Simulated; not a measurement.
# MoC2: a trial structure relaxed, part 2 of 4

Where does this trial cell of MoC2 go when cell and atoms are let free?

DFT PBE, scalar-relativistic, plane waves, PAW. The steps go on from the part before.

## (4) Another rough relaxation

The end of the coarse run is made exact in the group found at a tolerance of 0.06 Å and reduced to its primitive cell.

Input file input.yaml:

```yaml
crystal:
  lattice:
    - [3.4121984654, 0.0, 0.0]
    - [0.0, 3.4121984654, 0.0]
    - [0.0, 0.0, 5.4526318568]
  atoms:
    - { symbol: Mo, position: [0.0, 0.0, 0.0] }
    - { symbol: C, position: [0.5, 0.0, 0.168191881] }
    - { symbol: C, position: [0.0, 0.5, 0.831808119] }
basis:
  ecutwfc: 420
kpoints:
  mp_grid: { grid: [6, 6, 4] }
hamiltonian:
  xc: pbe
scf:
  occupations: { method: gaussian, width: 0.1 }
  lower_state_search: "off"
output:
  forces: true
  stress: true
  eigenvalues: true
relax:
  adjacent_minimum: "off"
  f_tol: 0.04
  max_steps: 70
  cell: { stress_tol: 0.4 }
```

Started as:

```
$ dft run input.yaml --threads 1 --pin off --max-ram 2560MiB --backend cpu --events-out ev --progress --plain --runs-dir out
```

The program printed, cut to the lines that bear on the results:

```text
Warning: RAYON_NUM_THREADS=1 ignored (pool sized by the plan → 1); use --threads N
[...]
Pseudopotentials: kind: paw
Pseudopotential: Mo, paw, valence charge 14, recommended cutoff 420 eV (normal), Mo.paw
Pseudopotential: C, paw, valence charge 4, recommended cutoff 420 eV (normal), C.paw
Functional definition: PBE
[...]
Crystal: 3 atoms, lattice volume = 63.486 Å³
[...]
  F+E_penalty+E_count = -5452.04326539 eV   max|allowed force component| = 1.840e-2 eV/Å   (the final SCF, on the basis selected at the relaxed cell)
  cell:  # Å, volume = 63.9569 Å³
    - [3.4262994896826644, 0.0, -6.58935914986265e-34]
    - [0.0, 3.4262994896826644, 0.0]
    - [-1.0529677561479643e-33, 0.0, 5.447998480389033]
  atoms:
    - { symbol: Mo, position: [9.407082481262152e-36, 0.0, -2.1209616707858568e-19] }
    - { symbol: C, position: [0.5, 0.0, 0.165928590035933] }
    - { symbol: C, position: [-1.1758853101577696e-34, 0.5, 0.8340714099640671] }
```

Run time: 9.5 s. Hardware: 1 thread of Arm Neoverse V1, shared host; peak memory 0.34 GiB.

Step by step:

| step | E - E(step 1) (eV/cell) | largest force component (eV/Å) | pressure (GPa) | volume (Å³) |
| --- | --- | --- | --- | --- |
| 1 | 0.0000 | 0.0783 | 0.10 | 63.49 |
| 2 | -0.0016 | 0.0183 | 0.04 | 63.96 |
| 3 | -0.0021 | 0.0184 | 0.05 | 63.96 |

Step 1 is the start. Step 3 repeats the geometry before it on a plane-wave basis chosen anew for that cell, so its energy need not be comparable with the rows above.

|  | before | after | change |
| --- | --- | --- | --- |
| a (Å) | 3.412 | 3.426 | +0.4 % |
| b (Å) | 3.412 | 3.426 | +0.4 % |
| c (Å) | 5.453 | 5.448 | -0.1 % |
| volume (Å³/atom) | 21.16 | 21.32 | +0.7 % |
| shortest distance (Å) | 1.937 | 1.937 | 0.0 % |
| space group (0.01 Å) | P-4m2 | P-4m2 | same |

The run keeps the 8 symmetry operations of the start, so it could not have lowered the symmetry.

## (5) Spin check on a coarse mesh

Input file input.yaml:

```yaml
crystal:
  lattice:
    - [3.4262994897, 0.0, 0.0]
    - [0.0, 3.4262994897, 0.0]
    - [0.0, 0.0, 5.4479984804]
  atoms:
    - { symbol: Mo, position: [0.0, 0.0, 0.0], spin: 1.0 }
    - { symbol: C, position: [0.5, 0.0, 0.16592859] }
    - { symbol: C, position: [0.0, 0.5, 0.83407141] }
basis:
  ecutwfc: 420
kpoints:
  mp_grid: { grid: [6, 6, 4] }
hamiltonian:
  xc: pbe
scf:
  occupations: { method: gaussian, width: 0.1 }
  lower_state_search: "off"
output:
  forces: true
  stress: true
  eigenvalues: true
  populations: true
magnetization:
  spin_polarized: true
```

Started as:

```
$ dft run input.yaml --threads 1 --pin off --max-ram 2560MiB --backend cpu --events-out ev --progress --plain --runs-dir out
```

The program printed, cut to the lines that bear on the results:

```text
[...]
SCF converged after 16 iterations
Magnetization: 0.0000 μB (11.0000 up, 11.0000 down)
Absolute magnetization: 0.0000 μB (∫|ρ↑−ρ↓|, with the PAW one-centre terms)
Spin contamination: 0.0000 ħ² per cell (⟨S²⟩ above its minimum at these occupations)
Per-site moments (μB) at R_I (Å): [(-7.624550302349001e-8, 0.7990221415700247), (1.4157328103317035e-7, 0.7990221415700247), (1.415732810359179e-7, 0.7990221415700247)]
[...]
  P = ⅓ Tr σ = 0.0546 GPa (0.546 kbar)
--- Band table (eV; the first three rows and the last of 60) ---
  k-point 0 ↑: bands = ["-56.5517", "-30.7264", "-30.7264", "-30.7064", "-6.4337", "-5.2779", "0.8161", "0.8670", "0.8670", "1.3332", "4.7758", "4.7758", "4.9577", "8.1108", "9.8036", "11.3986"]
[...]
--- Löwdin populations: 3 sites ---
  site symbol       q [e]    m [muB]
     0     Mo     13.2110    -0.0000
     1      C      4.3464     0.0000
     2      C      4.3464     0.0000
  spilling = 0.004374 (of n_electrons = 22.000000)
```

Wall time 11 s (1 thread of Arm Neoverse V1, shared host); peak memory 0.34 GiB.

Per atom:

```
atom  Löwdin electrons
 Mo1             13.21
  C2              4.35
  C3              4.35
```

The same cell is solved with trial moments on Mo. The largest site moment that stays is 0.00 μB and the cell's total 0.00 μB. The workflow keeps spin only above 0.25 μB on a site, so the next run goes without spin.

(Continued in part 3 of 4.)
